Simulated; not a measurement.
# Sn: one candidate structure, part 2 of 2

Aim: relax Sn from this start, beta-tungsten (A15) type (Pm-3n, No. 223), and see where it ends.

DFT PBEsol, scalar-relativistic, plane waves, PAW.

**4. The relaxation**

The input, input.yaml:

```yaml
crystal:
  lattice:
    - [6.0226236252, 0.0, 0.0]
    - [0.0, 6.0226236252, 0.0]
    - [0.0, 0.0, 6.0226236252]
  atoms:
    - { symbol: Sn, position: [0.5, 0.5, 0.5] }
    - { symbol: Sn, position: [0.0, 0.0, 0.0] }
    - { symbol: Sn, position: [0.25, 0.0, 0.5] }
    - { symbol: Sn, position: [0.5, 0.25, 0.0] }
    - { symbol: Sn, position: [0.5, 0.75, 0.0] }
    - { symbol: Sn, position: [0.75, 0.0, 0.5] }
    - { symbol: Sn, position: [0.0, 0.5, 0.75] }
    - { symbol: Sn, position: [0.0, 0.5, 0.25] }
basis:
  ecutwfc: 420
kpoints:
  mp_grid: { grid: [6, 6, 6] }
hamiltonian:
  xc: pbesol
scf:
  occupations: { method: gaussian, width: 0.1 }
output:
  forces: true
  stress: true
  eigenvalues: true
relax:
  adjacent_minimum: "off"
  f_tol: 0.01
  max_steps: 80
  cell: { stress_tol: 0.05 }
```

Standard output (excerpt; [...] marks lines left out):

```text
Warning: RAYON_NUM_THREADS=1 ignored (pool sized by the plan → 1); use --threads N
[...]
Pseudopotentials: kind: paw
Pseudopotential: Sn, paw, valence charge 14, recommended cutoff 420 eV (normal), Sn.paw
Functional definition: PBEsol
[...]
Crystal: 8 atoms, lattice volume = 218.453 Å³
Basis set: ecut = 420 eV, 4337 PW (Γ), exchange–correlation on 90×90×90 points (8 copies of the dense FFT grid, shifted against one another)
Bands: 68, of which v1, the nominal top of the filled ones, is band 56 counted from 1 (55 counted from 0)
Symmetry: 48 space group operations
Space group: Pm-3n (ITA 223), of the structure as read, at distance tolerance 6.0e-5 Å
k-points: 20 of 216
[...]
SCF iter   1: F=—  HF=-47597.513765 eV  |F-HF|=—  |Δ(HF+E_count)|=         —  Δρ=2.60e-3  dr2=7.75e-3  ethr=1.77e-3  ⟨swp⟩=7.8  Hψ=5758  notcnv=0  defer=2
[...]
--- Relaxed structure (3 steps of the walk, 3 accepted, 1 SCFs on fresh bases) ---
  F+E_penalty+E_count = -47597.51169496 eV   max|allowed force component| = 1.670e-17 eV/Å   (the final SCF, on the basis selected at the relaxed cell)
  cell:  # Å, volume = 215.6219 Å³
    - [5.9964966658323196, -2.5679065925163143e-34, -3.209883240645393e-34]
    - [-2.5679065925163143e-34, 5.9964966658323196, -6.419766481290786e-35]
    - [-3.209883240645393e-34, -6.419766481290786e-35, 5.9964966658323196]
  atoms:
    - { symbol: Sn, position: [0.5, 0.5, 0.5] }
    - { symbol: Sn, position: [-3.2852660475497826e-35, 1.1450547060534731e-35, -1.2907889413693694e-36] }
    - { symbol: Sn, position: [0.25, 3.7432879299711715e-35, 0.5] }
    - { symbol: Sn, position: [0.5, 0.25, 5.038240706635283e-36] }
    - { symbol: Sn, position: [0.5, 0.7500000000000001, -3.289429882844522e-36] }
    - { symbol: Sn, position: [0.7500000000000001, 1.3449188002009883e-35, 0.5] }
    - { symbol: Sn, position: [-5.716945859677886e-35, 0.5, 0.7500000000000001] }
    - { symbol: Sn, position: [-8.115314989448067e-35, 0.5, 0.25] }
```

Run time: 43 s. Hardware: 1 thread of an x86-64 CPU, shared host; peak memory 0.63 GiB.

The steps of the relaxation:

| step | energy from step 1 (eV/cell) | largest force component (eV/Å) | pressure (GPa) | volume (Å³) |
| --- | --- | --- | --- | --- |
| 1 | 0.0000 | 0.0000 | -0.69 | 218.45 |
| 2 | -0.0058 | 0.0000 | 0.32 | 214.32 |
| 3 | -0.0068 | 0.0000 | -0.01 | 215.62 |
| 4 | -0.0062 | 0.0000 | -0.01 | 215.62 |

Step 1 is the start. Step 4 repeats the geometry before it on a plane-wave basis chosen anew for that cell, so its energy need not be comparable with the rows above.

|  | before | after | change |
| --- | --- | --- | --- |
| a (Å) | 6.023 | 5.996 | -0.4 % |
| b (Å) | 6.023 | 5.996 | -0.4 % |
| c (Å) | 6.023 | 5.996 | -0.4 % |
| volume (Å³/atom) | 27.31 | 26.95 | -1.3 % |
| shortest distance (Å) | 3.011 | 2.998 | -0.4 % |
| space group (0.01 Å) | Pm-3n | Pm-3n | same |

Forces and stress were held to the start's 48 operations: a distortion of lower symmetry was not tested.

**5. Results**

What follows sums up all 2 parts. Changes of volume or cell count from the first structure of part 1.

```
       quantity                                                                      value
           cell  a = 5.996 Å, b = 5.996 Å, c = 5.996 Å, α = 90.00°, β = 90.00°, γ = 90.00°
    space group                                                            Pm-3n (No. 223)
         volume                                                              26.95 Å³/atom
gap on the mesh                                                               none (metal)
```

The space group stayed Pm-3n, and from the first guess the volume went from 35.93 to 26.95 Å³/atom.
